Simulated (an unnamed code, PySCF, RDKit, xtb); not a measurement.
**Which structure has the formula BSiH4SF?**

Only the formula BSiH4SF is given. Aim: find the structure of lowest free energy at 298.15 K, then its properties.

The funnel: GFN2-xTB relaxations, single points with a density functional, relaxations at B3LYP/6-31G*, harmonic vibrations, and a last energy at a higher level. All values are calculated.

4 further runs of the same task are left out: 4 set aside as unsound or not needed.

## (1) Drawing up candidates

All bonding patterns within simple valence rules are listed by program: one Lewis structure each, at most two rings and one unusual centre or charged pair. O–O, O–halogen and N–halogen bonds and N–N–N chains are not drawn. That gives 46 candidates.

c026 F[Si@@H]1[BH2-][SH+]1; c056 [BH3-][Si+](F)S; c065 F/[SH]=B/[SiH3]; c069 B/[SiH]=[SH]/F; c075 B[Si@H](F)S; c134 B[S@](F)=[SiH2]; c140 F[B@@H-]1[SiH2][SH+]1; c174 B=[SH][SiH2]F; c204 [BH3-]/[S+]=[SiH]/F; c238 F[SiH2]BS; c256 B=[Si@H-](F)[SH2+]; c328 [BH3-]/[Si+]=[SH]/F; c378 [BH3-]/[Si+]=[SH]\F; c405 F/[SiH]=[BH-]\[SH2+]; c410 B=[S@H](F)=[SiH2]; c434 FB[SiH2]S; c494 F[S@@H]1[BH2-][SiH+]1; c507 B[SiH2]SF; c511 F[B-](=[SiH2])[SH2+]; c553 B[S@H](F)#[SiH]; c560 BS[SiH2]F; c563 F[BH2-][SiH+]S; c575 FSB[SiH3]; c579 B/[SiH]=[SH]\F; c589 F[SiH+][BH2-]S; c604 FB[SiH-][SH2+]; c631 F[SH+][BH-]=[SiH2]; c641 [BH3-][SiH+]SF; c649 F[S@@H]1B[SiH2]1; c650 FB([SiH3])S; c731 FS[BH2-][SiH2+]; c763 F[BH2-][S+]=[SiH2]; c794 B[Si-](F)[SH2+]; c799 [BH3-]/[S+]=[SiH]\F; c822 F[S@+]1[BH2-][SiH2]1; c834 B=[S@](F)[SiH3]; c836 F[B@H-]([SiH2+])S; c838 B/[SH]=[SiH]/F; c842 F/[SH]=B\[SiH3]; c844 F/B=[SH]/[SiH3]; and 6 more.

Candidates are built by distance geometry, with a force field where one applies, in up to four conformers (letters a to d). 6 starts with atoms placed at random are added, to find patterns that the rules miss.

## (2) First filter: tight binding

All 60 starts are relaxed the same way. One of them, c140a (enumerated, embedded by distance geometry and UFF), in full:

Contents of start.xyz:

```xyz
8
c140a
B     -0.484660     1.127594     2.048881
F     -1.893002     0.791591     2.312873
S      0.419087    -0.274694     1.298088
Si    -0.122739     1.525217     0.217907
H      0.162522     1.698854     2.855481
H     -1.268469     1.319499    -0.674054
H      1.008589     2.380472    -0.057641
H      1.724024    -0.263493     1.659874
```

Command:

```bash
xtb start.xyz --gfn 2 --opt
```

The log of the run, cut to the lines that bear on the results:

```text
* xtb version 6.7.1
[...]
          :  # basis functions                  32          :
[...]
          :  # electrons                        24          :
[...]
          :  Hamiltonian                  GFN2-xTB          :
[...]
          :  net charge                          0          :
          :  unpaired electrons                  0          :
[...]
   *** convergence criteria satisfied after 15 iterations ***
[...]
   *** GEOMETRY OPTIMIZATION CONVERGED AFTER 15 ITERATIONS ***
[...]
   *** convergence criteria satisfied after 3 iterations ***
[...]
         ::                     SUMMARY                     ::
         :::::::::::::::::::::::::::::::::::::::::::::::::::::
         :: total energy             -13.028357910246 Eh    ::
         :: gradient norm              0.000706864255 Eh/a0 ::
         :: HOMO-LUMO gap              3.719626848366 eV    ::
         ::.................................................::
         :: SCC energy               -13.093252057845 Eh    ::
         :: -> isotropic ES            0.057777412971 Eh    ::
         :: -> anisotropic ES         -0.001358643913 Eh    ::
         :: -> anisotropic XC         -0.006079125429 Eh    ::
         :: -> dispersion             -0.004683002775 Eh    ::
         :: repulsion energy           0.064894147600 Eh    ::
         :: add. restraining           0.000000000000 Eh    ::
         :: total charge               0.000000000000 e     ::
         :::::::::::::::::::::::::::::::::::::::::::::::::::::
[...]
        12        2.0000           -0.3837574             -10.4426 (HOMO)
        13                         -0.2470636              -6.7229 (LUMO)
[...]
          | TOTAL ENERGY              -13.028357910246 Eh   |
          | GRADIENT NORM               0.000706864255 Eh/α |
          | HOMO-LUMO GAP               3.719626848366 eV   |
           -------------------------------------------------
[...]
```

## (3) What the search left

59 of the 60 relaxations converged; 14 ended on a minimum already found. 45 distinct structures remain, the lowest 22 here:

```
label  start           SMILES after     spin  energy (kcal/mol)           note
c763b  drawn              BS[SiH2]F  singlet                0.0  bonds changed
c560b  drawn              BS[SiH2]F  singlet                0.4               
c912a  drawn              FBS[SiH3]  singlet                4.5               
c560a  drawn              BS[SiH2]F  singlet               10.2               
c649a  drawn              F[SiH2]BS  singlet               23.5  bonds changed
c589a  drawn  F[Si@@H]1[BH2-][SH+]1  singlet               24.1  bonds changed
c494a  drawn  F[Si@@H]1[BH2-][SH+]1  singlet               24.7  bonds changed
c238a  drawn              F[SiH2]BS  singlet               24.9               
c174a  drawn              F[SiH2]BS  singlet               24.9  bonds changed
c204a  drawn    [BH3-]/[S+]=[SiH]/F  singlet               26.3               
c799a  drawn    [BH3].[F][SiH][S] ‡  singlet               28.3  loosely bound
c763a  drawn            BF.[SiH2]=S  singlet               28.7     fell apart
c075a  drawn            B[Si@H](F)S  singlet               30.2               
c056a  drawn   [BH3][Si]([F])[SH] ‡  singlet               30.4               
c434a  drawn              FB[SiH2]S  singlet               35.4               
c434b  drawn              FB[SiH2]S  singlet               36.0               
c836a  drawn  F[B@@H-]1[SiH2][SH+]1  singlet               37.9  bonds changed
c909a  drawn            FB([SiH3])S  singlet               38.3  bonds changed
c140a  drawn  F[B@@H-]1[SiH2][SH+]1  singlet               38.9               
c650a  drawn            FB([SiH3])S  singlet               38.9               
c563a  drawn    [F][BH2][SiH][SH] ‡  singlet               40.3               
c849a  drawn  [BH2]1[F][SiH][SH]1 ‡  singlet               49.2  bonds changed
```

‡ marks the bonded skeleton alone, with all bonds drawn single: no Lewis structure was assigned that passes a check against the bond lengths.

## (4) Second filter: single points

A choice of the minima (the low ones first, few conformers of a pattern, up to a cap) and the lowest that fell apart get a single point at r2SCAN-D4/def2-SVP on the tight-binding geometry, and one at HF/STO-3G for comparison. The lowest singlets are also tried as triplets at the same geometry (label ending in t). Within 30 kcal/mol but not screened, among others: c560a, c174a. The first, c763b:

Contents of input.yaml:

```yaml
crystal:
  periodic: [false, false, false]
  atoms:
    - {symbol: B, position_ang: [0.659867, 0.372125, 1.380617]}
    - {symbol: F, position_ang: [-0.966182, 2.236265, -0.895756]}
    - {symbol: S, position_ang: [-0.570066, -0.494155, 0.473958]}
    - {symbol: Si, position_ang: [-0.858704, 0.687955, -1.309621]}
    - {symbol: H, position_ang: [1.147270, 1.341678, 0.950304]}
    - {symbol: H, position_ang: [0.954600, -0.064596, 2.421136]}
    - {symbol: H, position_ang: [-2.152930, 0.305116, -1.823022]}
    - {symbol: H, position_ang: [0.300393, 0.614975, -2.175442]}
basis:
  gaussian:
    orbitals: def2-SVP
hamiltonian:
  xc: r2scan
  dispersion: d4
scf:
  lower_state_search: "off"
```

Command:

```bash
dft run input.yaml --threads 2 --pin off --max-ram 4350MiB --events-out events.jsonl --progress --plain --runs-dir runs
```

The log of the run, cut to the lines that bear on the results:

```text
Warning: RAYON_NUM_THREADS=2 ignored (pool sized by the plan → 2); use --threads N
Functional definition: r2SCAN
  name "r2SCAN"
[...]
935 factors; their error is unknown
[...]
mean field -22161.86493382 eV, -814.4335144664 hartree, gradient 6.7e-6 eV, S^2 0.000000; 0 other end points of the search recorded, 0 dependent functions left out
reference -22161.86494347 eV, -814.4335148208 hartree; 24, 24 occupied and 60, 60 virtual orbitals, 935 factors
Total energy: -22161.90450658 eV, -814.4349687383 hartree
Checks for a lower state left out: stability, starts, cluster_reference, orbital_swaps, neighbouring_geometries, increment
```

Run time: 2.1 s. Hardware: 2 threads of Intel Xeon at 2.50GHz (Skylake/Cascade Lake), shared host.

Relative energies in kcal/mol, each column from its lowest structure that stays in one piece:

```
 label                 SMILES     spin  GFN2-xTB  HF/STO-3G  r2SCAN-D4/def2-SVP
 c912a              FBS[SiH3]  singlet       4.5        0.0                 0.0
 c763b              BS[SiH2]F  singlet       0.0       29.6                 8.3
 c560b              BS[SiH2]F  singlet       0.4       29.9                 8.4
 c649a              F[SiH2]BS  singlet      23.5       46.2                20.0
 c238a              F[SiH2]BS  singlet      24.9       48.1                23.6
 c589a  F[Si@@H]1[BH2-][SH+]1  singlet      24.1       63.2                30.4
 c494a  F[Si@@H]1[BH2-][SH+]1  singlet      24.7       63.3                30.8
 c763a            BF.[SiH2]=S  singlet      28.7       80.9                45.0
 c204a    [BH3-]/[S+]=[SiH]/F  singlet      26.3       87.0                47.4
 c799a    [BH3].[F][SiH][S] ‡  singlet      28.3       90.5                48.1
c763bt              BS[SiH2]F  triplet         –          –               116.1
c912at              FBS[SiH3]  triplet         –          –               126.2
```

‡ marks the bonded skeleton alone, with all bonds drawn single: no Lewis structure was assigned that passes a check against the bond lengths.

Measured from c912a, GFN2-xTB misplaces c204a by 26 kcal/mol against r2SCAN-D4/def2-SVP, so minima dropped on its energies alone could hide the lowest isomer.

## (5) Refinement at B3LYP/6-31G*

4 candidates are relaxed at B3LYP/6-31G* (chosen among the lowest in one piece). The first, c912a:

Contents of input.yaml:

```yaml
crystal:
  periodic: [false, false, false]
  atoms:
    - {symbol: B, position_ang: [-1.168204, 2.013811, 2.083160]}
    - {symbol: F, position_ang: [-0.812331, 1.037649, 2.909194]}
    - {symbol: S, position_ang: [-0.489296, 2.073622, 0.458355]}
    - {symbol: Si, position_ang: [0.814417, 0.327861, 0.469956]}
    - {symbol: H, position_ang: [-1.934029, 2.809973, 2.464912]}
    - {symbol: H, position_ang: [-0.010909, -0.832194, 0.778268]}
    - {symbol: H, position_ang: [1.840297, 0.562124, 1.477965]}
    - {symbol: H, position_ang: [1.317377, 0.342120, -0.893523]}
basis:
  gaussian:
    orbitals: 6-31G_st_-spherical.json
total_charge: 0
hamiltonian:
  xc: {name: B3LYP}
scf:
  lower_state_search: "off"
relax:
  f_tol: 0.003
```

The basis set 6-31G* is read from a file made from the Basis Set Exchange's data (not shown).

Command:

```bash
dft run input.yaml --threads 2 --pin off --max-ram 4350MiB --events-out events.jsonl --progress --plain --runs-dir runs
```

The log of the run:

```text
Warning: RAYON_NUM_THREADS=2 ignored (pool sized by the plan → 2); use --threads N
The last accepted step is kept in runs//last_step.txt (removed where the run ends without a failure and the disk answers)
Functional definition: B3LYP
  name "B3LYP"
  parameter a0 = 0.2
  parameter ax = 0.72
  parameter ac = 0.81
  exchange = (1 - a0 - ax)*slater_x + ax*b88_x + a0*exact_x
  correlation = (1 - ac)*vwn_rpa_c + ac*lyp_c
these checks for a lower state are left out or cut short: stability, starts, cluster_reference, orbital_swaps, neighbouring_geometries, increment
780 factors; integrals over basis functions are off by at most 6.8e-4 eV
mean field evaluation 1: about -22172.5799 eV, gradient 2.4e1 eV
mean field evaluation 2: about -22172.1271 eV, gradient 3.3e1 eV
mean field evaluation 4: about -22173.7112 eV, gradient 1.2e0 eV
mean field evaluation 8: about -22173.7665 eV, gradient 4.6e-2 eV
mean field evaluation 16: about -22173.7665 eV, gradient 4.2e-6 eV
mean field -22173.76651049 eV, -814.8708893419 hartree, gradient 4.2e-6 eV, S^2 0.000000; 0 other end points of the search recorded, 0 dependent functions left out
the calculation of the forces begins
reference -22173.76674553 eV, -814.8708979793 hartree; 24, 24 occupied and 48, 48 virtual orbitals, 780 factors
relax step   1: F+E_penalty+E_count = -22173.76651049 eV  Δ(F+E_penalty+E_count) = +0.000e0 eV  max|allowed force component| = 9.880e-1 eV/Å  Δτ_max = 0.0000 Å  (13 SCF iters, accepted)
these checks for a lower state are left out or cut short: stability, starts, cluster_reference, orbital_swaps, neighbouring_geometries, increment
780 factors; integrals over basis functions are off by at most 6.9e-4 eV
mean field -22173.83599653 eV, -814.8734429064 hartree, gradient 2.7e-6 eV, S^2 0.000000; 0 other end points of the search recorded, 0 dependent functions left out
the calculation of the forces begins
reference -22173.83623122 eV, -814.8734515313 hartree; 24, 24 occupied and 48, 48 virtual orbitals, 780 factors
relax step   2: F+E_penalty+E_count = -22173.83599653 eV  Δ(F+E_penalty+E_count) = -6.949e-2 eV  max|allowed force component| = 5.640e-1 eV/Å  Δτ_max = 0.0931 Å  (19 SCF iters, accepted)
these checks for a lower state are left out or cut short: stability, starts, cluster_reference, orbital_swaps, neighbouring_geometries, increment
780 factors; integrals over basis functions are off by at most 7.1e-4 eV
mean field -22173.76625942 eV, -814.8708801150 hartree, gradient 1.3e-6 eV, S^2 0.000000; 0 other end points of the search recorded, 0 dependent functions left out
the calculation of the forces begins
reference -22173.76649365 eV, -814.8708887230 hartree; 24, 24 occupied and 48, 48 virtual orbitals, 780 factors
relax step   3: F+E_penalty+E_count = -22173.76625942 eV  Δ(F+E_penalty+E_count) = +6.974e-2 eV  max|allowed force component| = 1.235e0 eV/Å  Δτ_max = 0.1088 Å  (19 SCF iters, rejected (line search))
[... 6 lines left out ...]
relax step   4: F+E_penalty+E_count = -22173.85793154 eV  Δ(F+E_penalty+E_count) = -2.194e-2 eV  max|allowed force component| = 1.042e-1 eV/Å  Δτ_max = 0.0544 Å  (20 SCF iters, accepted)
[... 5 lines left out ...]
relax step   5: F+E_penalty+E_count = -22173.85951398 eV  Δ(F+E_penalty+E_count) = -1.582e-3 eV  max|allowed force component| = 7.342e-2 eV/Å  Δτ_max = 0.0305 Å  (20 SCF iters, accepted)
[... 5 lines left out ...]
relax step   6: F+E_penalty+E_count = -22173.86047559 eV  Δ(F+E_penalty+E_count) = -9.616e-4 eV  max|allowed force component| = 2.136e-2 eV/Å  Δτ_max = 0.0252 Å  (20 SCF iters, accepted)
[... 5 lines left out ...]
relax step   7: F+E_penalty+E_count = -22173.86051934 eV  Δ(F+E_penalty+E_count) = -4.375e-5 eV  max|allowed force component| = 1.300e-2 eV/Å  Δτ_max = 0.0081 Å  (13 SCF iters, accepted)
these checks for a lower state are left out or cut short: stability, starts, cluster_reference, orbital_swaps, neighbouring_geometries, increment
780 factors; integrals over basis functions are off by at most 7.0e-4 eV
mean field -22173.86053180 eV, -814.8743445610 hartree, gradient 1.3e-6 eV, S^2 0.000000; 0 other end points of the search recorded, 0 dependent functions left out
the calculation of the forces begins
reference -22173.86076620 eV, -814.8743531752 hartree; 24, 24 occupied and 48, 48 virtual orbitals, 780 factors
relax step   8: F+E_penalty+E_count = -22173.86053180 eV  Δ(F+E_penalty+E_count) = -1.246e-5 eV  max|allowed force component| = 4.604e-4 eV/Å  Δτ_max = 0.0030 Å  (13 SCF iters, accepted)
Total energy: -22173.86076620 eV, -814.8743531752 hartree
Atom 0 at    -1.191611     2.031545     2.123525 Å, force     0.000266    -0.000335     0.000289 eV/Å
Atom 1 at    -0.817790     1.080693     2.980794 Å, force     0.000043     0.000460    -0.000148 eV/Å
Atom 2 at    -0.531090     2.082259     0.442247 Å, force    -0.000222    -0.000037    -0.000222 eV/Å
Atom 3 at     0.792887     0.351981     0.452912 Å, force     0.000080    -0.000331     0.000107 eV/Å
Atom 4 at    -1.973833     2.857323     2.478764 Å, force    -0.000193     0.000241     0.000177 eV/Å
Atom 5 at     0.031920    -0.894061     0.711155 Å, force     0.000125    -0.000105    -0.000217 eV/Å
Atom 6 at     1.863833     0.512236     1.465761 Å, force    -0.000278    -0.000086     0.000063 eV/Å
Atom 7 at     1.383007     0.312990    -0.906870 Å, force     0.000178     0.000192    -0.000049 eV/Å
Dipole moment:     0.110558    -0.145681     0.003055 e Å
Checks for a lower state left out: stability, starts, cluster_reference, orbital_swaps, neighbouring_geometries, increment
```

Run time: 26 s. Hardware: 2 threads of Intel Xeon at 2.50GHz (Skylake/Cascade Lake), shared host.

Energy change by step (eV): 0.0000, -0.0695, 0.0003, -0.0914, -0.0930, -0.0940, -0.0940, -0.0940.

After the run. Bond lengths: B1–F2 1.334 Å, B1–S3 1.807 Å, S3–Si4 2.179 Å, B1–H5 1.192 Å, Si4–H6 1.483 Å, Si4–H7 1.483 Å, Si4–H8 1.483 Å. Angles: F2–B1–S3 121.0°, B1–S3–Si4 101.3°, F2–B1–H5 119.1°, S3–B1–H5 119.9°, S3–Si4–H6 110.9°, S3–Si4–H7 110.9°, S3–Si4–H8 105.0°, H6–Si4–H7 110.0°, H6–Si4–H8 110.0°, H7–Si4–H8 110.0°.

(Part 1 of 3 ends here.)
